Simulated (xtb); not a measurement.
# BSiH3OF2 (SMILES FB(F)O[SiH3]) at GFN2-xTB

Aim: a geometry optimisation of BSiH3OF2. 

The calculation is run with xtb 6.7.1 later snapshot.

2 further runs of the same task are left out: 2 set aside as unsound or not needed.

### 1 Starting point

BSiH3OF2: 8 atoms, total charge 0, spin state singlet. As SMILES, `FB(F)O[SiH3]`. Geometry: relaxed at PBE0-D4/def2-TZVP. The run starts from this shape.

Bond lengths: F1–B2 1.319 Å, B2–F3 1.328 Å, B2–O4 1.339 Å, O4–Si5 1.661 Å, Si5–H6 1.483 Å, Si5–H7 1.479 Å, Si5–H8 1.483 Å. Angles: F1–B2–F3 117.6°, F1–B2–O4 120.5°, F3–B2–O4 121.9°, B2–O4–Si5 133.7°, O4–Si5–H6 109.6°, O4–Si5–H7 106.3°, O4–Si5–H8 109.6°, H6–Si5–H7 110.5°, H6–Si5–H8 110.2°, H7–Si5–H8 110.5°.

### 2 A geometry optimisation at GFN2-xTB

Contents of struc.xyz:

```xyz
8

F      1.64460    -1.93620     1.09180
B      0.58570    -1.26170     0.68770
F     -0.60770    -1.79390     0.92240
O      0.72660    -0.08440     0.06480
Si    -0.34510     1.01490    -0.56820
H     -1.23460     1.51760     0.50610
H      0.46950     2.11650    -1.12490
H     -1.14690     0.37000    -1.63550
```

Run with:

```bash
$ xtb struc.xyz --opt vtight | tee struc.out
```

Standard output:

```text
* xtb version 6.7.1
[...]
          :  # basis functions                  29          :
[...]
          :  # electrons                        30          :
[...]
          :  Hamiltonian                  GFN2-xTB          :
[...]
          :  net charge                          0          :
          :  unpaired electrons                  0          :
[...]
   *** convergence criteria satisfied after 12 iterations ***
[...]
   *** GEOMETRY OPTIMIZATION CONVERGED AFTER 13 ITERATIONS ***
[...]
   *** convergence criteria satisfied after 3 iterations ***
[...]
         ::                     SUMMARY                     ::
         :::::::::::::::::::::::::::::::::::::::::::::::::::::
         :: total energy             -18.238422565228 Eh    ::
         :: gradient norm              0.000101892050 Eh/a0 ::
         :: HOMO-LUMO gap              6.106797002755 eV    ::
         ::.................................................::
         :: SCC energy               -18.330598504829 Eh    ::
         :: -> isotropic ES            0.097930795466 Eh    ::
         :: -> anisotropic ES         -0.006592836148 Eh    ::
         :: -> anisotropic XC         -0.008102652335 Eh    ::
         :: -> dispersion             -0.003784459358 Eh    ::
         :: repulsion energy           0.092175939601 Eh    ::
         :: add. restraining           0.000000000000 Eh    ::
         :: total charge               0.000000000000 e     ::
         :::::::::::::::::::::::::::::::::::::::::::::::::::::
[...]
        15        2.0000           -0.4442592             -12.0889 (HOMO)
        16                         -0.2198385              -5.9821 (LUMO)
[...]
     #   Z          covCN         q      C6AA      α(0)
     1   9          0.723    -0.278    12.086     4.106
     2   5          2.263     0.634    22.127     9.413
     3   9          0.722    -0.290    12.216     4.127
     4   8          1.558    -0.421    21.319     6.230
     5  14          3.557     0.525    98.247    19.083
     6   1          0.919    -0.058     4.298     3.242
     7   1          0.920    -0.053     4.175     3.196
     8   1          0.919    -0.058     4.298     3.242
[...]
molecular dipole:
                 x           y           z       tot (Debye)
 q only:       -0.546       1.251      -0.692
   full:       -0.392       0.931      -0.514       2.881
molecular quadrupole (traceless):
[...]
          | TOTAL ENERGY              -18.238422565228 Eh   |
          | GRADIENT NORM               0.000101892050 Eh/α |
          | HOMO-LUMO GAP               6.106797002755 eV   |
           -------------------------------------------------
[...]
```

Standard error:

```text
normal termination of xtb
```

It also wrote xtbopt.xyz:

```text
8
 energy: -18.238422565228 gnorm: 0.000101892050 xtb: 6.7.1
F            1.71979155008621       -1.81209756314875        1.03005021565490
B            0.56363992035548       -1.26852286082100        0.69029591873296
F           -0.50220713961098       -1.98492882035002        1.02754402057001
O            0.49913121366327       -0.12511455462237        0.07672507154122
Si          -0.39961876266724        1.06631012328244       -0.59790092556039
H           -1.25758177403872        1.61333187664037        0.45079433621548
H            0.64048798272972        1.98448924517985       -1.04781436452262
H           -1.17154299051774        0.46933255383947       -1.68549427263157
```

It took 0.05 s on 1 thread of Arm Neoverse V2, shared host.

Steps, from the record of the run:

```
step  energy from the first frame kept (eV)
   0                                 0.0000
   1                                -0.0660
   2                                -0.0836
   3                                -0.0898
   4                                -0.0969
   5                                -0.1000
   6                                -0.1029
   7                                -0.1043
   8                                -0.1048
   9                                -0.1051
  10                                -0.1052
  11                                -0.1052
  12                                -0.1052
```

After the run. Bond lengths: F1–B2 1.322 Å, B2–F3 1.328 Å, B2–O4 1.299 Å, O4–Si5 1.638 Å, Si5–H6 1.461 Å, Si5–H7 1.459 Å, Si5–H8 1.461 Å. Angles: F1–B2–F3 114.5°, F1–B2–O4 121.8°, F3–B2–O4 123.7°, B2–O4–Si5 149.5°, O4–Si5–H6 107.4°, O4–Si5–H7 101.2°, O4–Si5–H8 107.4°, H6–Si5–H7 113.9°, H6–Si5–H8 112.1°, H7–Si5–H8 113.8°.

### 3 What came out

At GFN2-xTB:

| quantity | value |
| --- | --- |
| total energy at the end | -18.23842 Eh |
| dipole moment | 2.88 D |
| HOMO energy | -12.09 eV |
| LUMO energy | -5.98 eV |
| HOMO–LUMO gap | 6.11 eV |
| dispersion energy | -9.94 kJ/mol |
| mean polarisability (D4 model) | 52.6 bohr³ |

What this shows: At the final geometry: Bond lengths: F1–B2 1.322 Å, B2–F3 1.328 Å, B2–O4 1.299 Å, O4–Si5 1.638 Å, Si5–H6 1.461 Å, Si5–H7 1.459 Å, Si5–H8 1.461 Å. Angles: F1–B2–F3 114.5°, F1–B2–O4 121.8°, F3–B2–O4 123.7°, B2–O4–Si5 149.5°, O4–Si5–H6 107.4°, O4–Si5–H7 101.2°, O4–Si5–H8 107.4°, H6–Si5–H7 113.9°, H6–Si5–H8 112.1°, H7–Si5–H8 113.8°. The optimisation took 13 steps and changed the energy by -0.105 eV. Mulliken charges run from -0.42 on O4 to +0.63 on B2.
